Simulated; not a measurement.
**GeTe (SMILES [Ge][Te]) at r2SCAN0/STO-3G**

Aim: the vertical ionisation energy of GeTe at r2SCAN0/STO-3G, from 2 runs. 

The results are computed with an electronic-structure code.

73 further runs of the same task are left out: 41 that didn't finish, 32 set aside as unsound or not needed.

## (1) The molecule

GeTe has 2 atoms, charge 0, and is taken as a singlet. As SMILES, `[Ge][Te]`. The bond length is the measured one.

Bond lengths: Ge1–Te2 2.340 Å.

## (2) The energy at r2SCAN0/STO-3G

Input file job.yaml:

```yaml
crystal:
  periodic: [false, false, false]
  atoms:
    - {symbol: Ge, position_ang: [0.000000, 0.000000, 0.000000]}
    - {symbol: Te, position_ang: [0.000000, 0.000000, 2.340165]}
basis:
  gaussian:
    orbitals: STO-3G
hamiltonian:
  xc: {name: r2SCAN0}
accuracy: high
```

On the command line:

```console
$ dft run job.yaml --threads 1 --pin off --max-ram 2610MiB --events-out events.jsonl --progress --plain --runs-dir runs
```

Output:

```text
Warning: RAYON_NUM_THREADS=1 ignored (pool sized by the plan → 1); use --threads N
Functional definition: r2SCAN0
  name "r2SCAN0"
  parameter a = 0.25
  parameter k0 = 0.174
  parameter k1 = 0.065
  parameter a1 = 4.9479
  exchange = (1 - a)*r2scan_x(k0 = k0, k1 = k1, a1 = a1) + a*exact_x
  correlation = r2scan_c
564 factors; integrals over basis functions are off by at most 4.8e-9 eV
mean field evaluation 1: about -234088.6120 eV, gradient 2.1e1 eV
mean field evaluation 2: about -234061.0340 eV, gradient 7.4e1 eV
mean field evaluation 4: about -234091.5593 eV, gradient 6.0e-1 eV
mean field evaluation 8: about -234091.5214 eV, gradient 9.0e-2 eV
mean field evaluation 16: about -234091.5214 eV, gradient 2.2e-8 eV
mean field -234091.52139068 eV, -8602.7047381755 hartree, gradient 2.1e-8 eV, S^2 0.000000; 0 other end points of the search recorded, 0 dependent functions left out
reference -234091.52139095 eV, -8602.7047381854 hartree; 42, 42 occupied and 3, 3 virtual orbitals, 564 factors
Total energy: -234091.52139095 eV, -8602.7047381854 hartree
```

It took 6 s on 1 thread of Arm Neoverse V1, shared host; peak memory 0.16 GiB.

## (3) The doublet cation

Input file molecule.yaml:

```yaml
crystal:
  periodic: [false, false, false]
  atoms:
    - {symbol: Ge, position_ang: [0.000000, 0.000000, 0.000000]}
    - {symbol: Te, position_ang: [0.000000, 0.000000, 2.340165]}
basis:
  gaussian: {orbitals: STO-3G}
accuracy: high
hamiltonian: {xc: {name: r2SCAN0}}
magnetization: {spin_polarized: true, initial_magnetization: 1}
total_charge: 1
```

On the command line:

```console
$ dft run molecule.yaml --threads 1 --pin off --max-ram 2610MiB --events-out events.jsonl --progress --plain --runs-dir runs
```

Output:

```text
Warning: RAYON_NUM_THREADS=1 ignored (pool sized by the plan → 1); use --threads N
Functional definition: r2SCAN0
  name "r2SCAN0"
  parameter a = 0.25
  parameter k0 = 0.174
  parameter k1 = 0.065
  parameter a1 = 4.9479
  exchange = (1 - a)*r2scan_x(k0 = k0, k1 = k1, a1 = a1) + a*exact_x
  correlation = r2scan_c
564 factors; integrals over basis functions are off by at most 4.8e-9 eV
mean field evaluation 1: about -234070.8232 eV, gradient 3.5e1 eV
mean field evaluation 2: about -234005.2503 eV, gradient 6.0e1 eV
mean field evaluation 4: about -234083.1140 eV, gradient 1.0e1 eV
mean field evaluation 8: about -234084.2925 eV, gradient 2.7e-1 eV
mean field evaluation 16: about -234084.2552 eV, gradient 4.2e-3 eV
mean field evaluation 32: about -234084.2552 eV, gradient 1.5e-8 eV
mean field -234084.25523740 eV, -8602.4377119673 hartree, gradient 1.2e-8 eV, S^2 0.792925; 3 other end points of the search recorded, 0 dependent functions left out
reference -234084.25523792 eV, -8602.4377119867 hartree; 42, 41 occupied and 3, 4 virtual orbitals, 564 factors
Total energy: -234084.25523792 eV, -8602.4377119867 hartree
```

It took 22 s on 1 thread of Arm Neoverse V1, shared host; peak memory 0.32 GiB.

## (4) Outcome

Level: r2SCAN0/STO-3G.

| quantity | value |
| --- | --- |
| singlet GeTe: total energy | -8602.70474 Eh |
| doublet cation: total energy | -8602.43771 Eh |
| doublet cation: ⟨S²⟩ | 0.793 |
| vertical ionisation energy (to the doublet cation) | 7.266 eV |

**Reading.** The vertical ionisation energy comes to 7.27 eV (701 kJ/mol). In a minimal basis such a difference can be off by several eV, whatever the method. Relativity is left out (singlet GeTe) although the molecule holds a heavy atom. Relativity is left out (doublet cation) although the molecule holds a heavy atom.
